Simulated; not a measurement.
# SnO2: a trial structure relaxed

Where does this trial cell of SnO2 go when cell and atoms are let free?

Program: an electronic-structure code. Level of theory: DFT PBE, scalar-relativistic, plane waves, PAW. These are calculated values, not measurements.

1 further run of the same task is left out (it didn't finish).

**1. The system as given**

It takes space group P-3m1 (No. 164, trigonal). The conventional cell has a = 6.140 Å, b = 6.140 Å, c = 10.027 Å, α = 90.00°, β = 90.00°, γ = 120.00°. Sn (site symmetry 3m) is surrounded by 4 O at 1.53 to 1.88 Å. Sn (site symmetry 3m) has 4 O at 1.88 to 2.23 Å as nearest neighbours. O (site symmetry 2/m) has 2 Sn at 1.88 Å as nearest neighbours. O (site symmetry 3m) has 1 Sn at 1.53 Å as nearest neighbours.

As a file:

```cif
data_structure
_symmetry_space_group_name_H-M 'P 1'
_symmetry_Int_Tables_number 1
_cell_length_a 6.1403
_cell_length_b 6.1403
_cell_length_c 10.0271
_cell_angle_alpha 90.000
_cell_angle_beta 90.000
_cell_angle_gamma 120.000
_cell_volume 327.41
loop_
_atom_site_label
_atom_site_type_symbol
_atom_site_fract_x
_atom_site_fract_y
_atom_site_fract_z
_atom_site_occupancy
Sn1 Sn 0.33333 0.66667 0.93750 1
Sn2 Sn 0.66667 0.33333 0.43750 1
Sn3 Sn 0.66667 0.33333 0.06250 1
Sn4 Sn 0.33333 0.66667 0.56250 1
O1 O 0.00000 0.50000 0.00000 1
O2 O 0.50000 0.50000 0.00000 1
O3 O 0.50000 0.00000 0.00000 1
O4 O 0.33333 0.66667 0.78491 1
O5 O 0.66667 0.33333 0.21509 1
O6 O 0.50000 0.00000 0.50000 1
O7 O 0.50000 0.50000 0.50000 1
O8 O 0.00000 0.50000 0.50000 1
```

The cell is invented: Its size is a rough estimate.

**2. A first look at the guess**

The input, input.yaml:

```yaml
crystal:
  lattice:
    - [6.14030902, 0.0, 0.0]
    - [-3.07015451, 5.31766359, 0.0]
    - [0.0, 0.0, 10.02708318]
  atoms:
    - { symbol: Sn, position: [0.33333333, 0.66666667, 0.93749999] }
    - { symbol: Sn, position: [0.66666667, 0.33333333, 0.43749999] }
    - { symbol: Sn, position: [0.66666667, 0.33333333, 0.06250001] }
    - { symbol: Sn, position: [0.33333333, 0.66666667, 0.56250001] }
    - { symbol: O, position: [0.0, 0.5, 0.0] }
    - { symbol: O, position: [0.5, 0.5, 0.0] }
    - { symbol: O, position: [0.5, 0.0, 0.0] }
    - { symbol: O, position: [0.33333333, 0.66666667, 0.78490546] }
    - { symbol: O, position: [0.66666667, 0.33333333, 0.21509454] }
    - { symbol: O, position: [0.5, 0.0, 0.5] }
    - { symbol: O, position: [0.5, 0.5, 0.5] }
    - { symbol: O, position: [0.0, 0.5, 0.5] }
basis:
  ecutwfc: 420
kpoints:
  mp_grid: { grid: [3, 3, 2] }
hamiltonian:
  xc: pbe
scf:
  occupations: { method: gaussian, width: 0.1 }
  lower_state_search: "off"
output:
  forces: true
  stress: true
  eigenvalues: true
```

The run is started by

```console
$ dft run input.yaml --threads 1 --pin off --max-ram 2560MiB --backend cpu --events-out ev --progress --plain --runs-dir out
```

Log, shortened:

```text
[...]
SCF converged after 8 iterations
Free energy (F): -28621.252184 eV
[...]
E sigma→0 (E₀):  -28621.250402 eV
Entropy (-TS):   -0.003562 eV (-0.297 meV/atom)
Fermi energy:    0.849352 eV
[...]
--- Forces (eV/Å), atoms counted from 1 ---
  atom   1  Sn     0.00000000    -0.00000000    25.14091798
  atom   2  Sn     0.00000000     0.00000000    -3.97145643
  atom   3  Sn     0.00000000     0.00000000   -25.14091798
  atom   4  Sn    -0.00000000    -0.00000000     3.97145643
  atom   5  O      0.00000000     0.00000000     0.00000000
  atom   6  O      0.00000000     0.00000000     0.00000000
  atom   7  O      0.00000000     0.00000000     0.00000000
  atom   8  O      0.00000000    -0.00000000   -30.70285294
[...]
--- Stress (GPa, compression-positive) ---
        8.293221       0.000000       0.000000
        0.000000       8.293221      -0.000000
        0.000000      -0.000000      37.364473
  P = ⅓ Tr σ = 17.9836 GPa (179.836 kbar)
--- Band table (eV; the first three rows and the last of 6) ---
[...]
```

Wall time 9.7 s (1 thread of Arm Neoverse V1, shared host); peak memory 0.54 GiB.

From the probe: pressure 18.0 GPa, largest force 30.70 eV/Å, gap on this mesh 0.20 eV. A guess like this is first relaxed loosely on the coarse mesh.

(Part 1 of 3 ends here.)
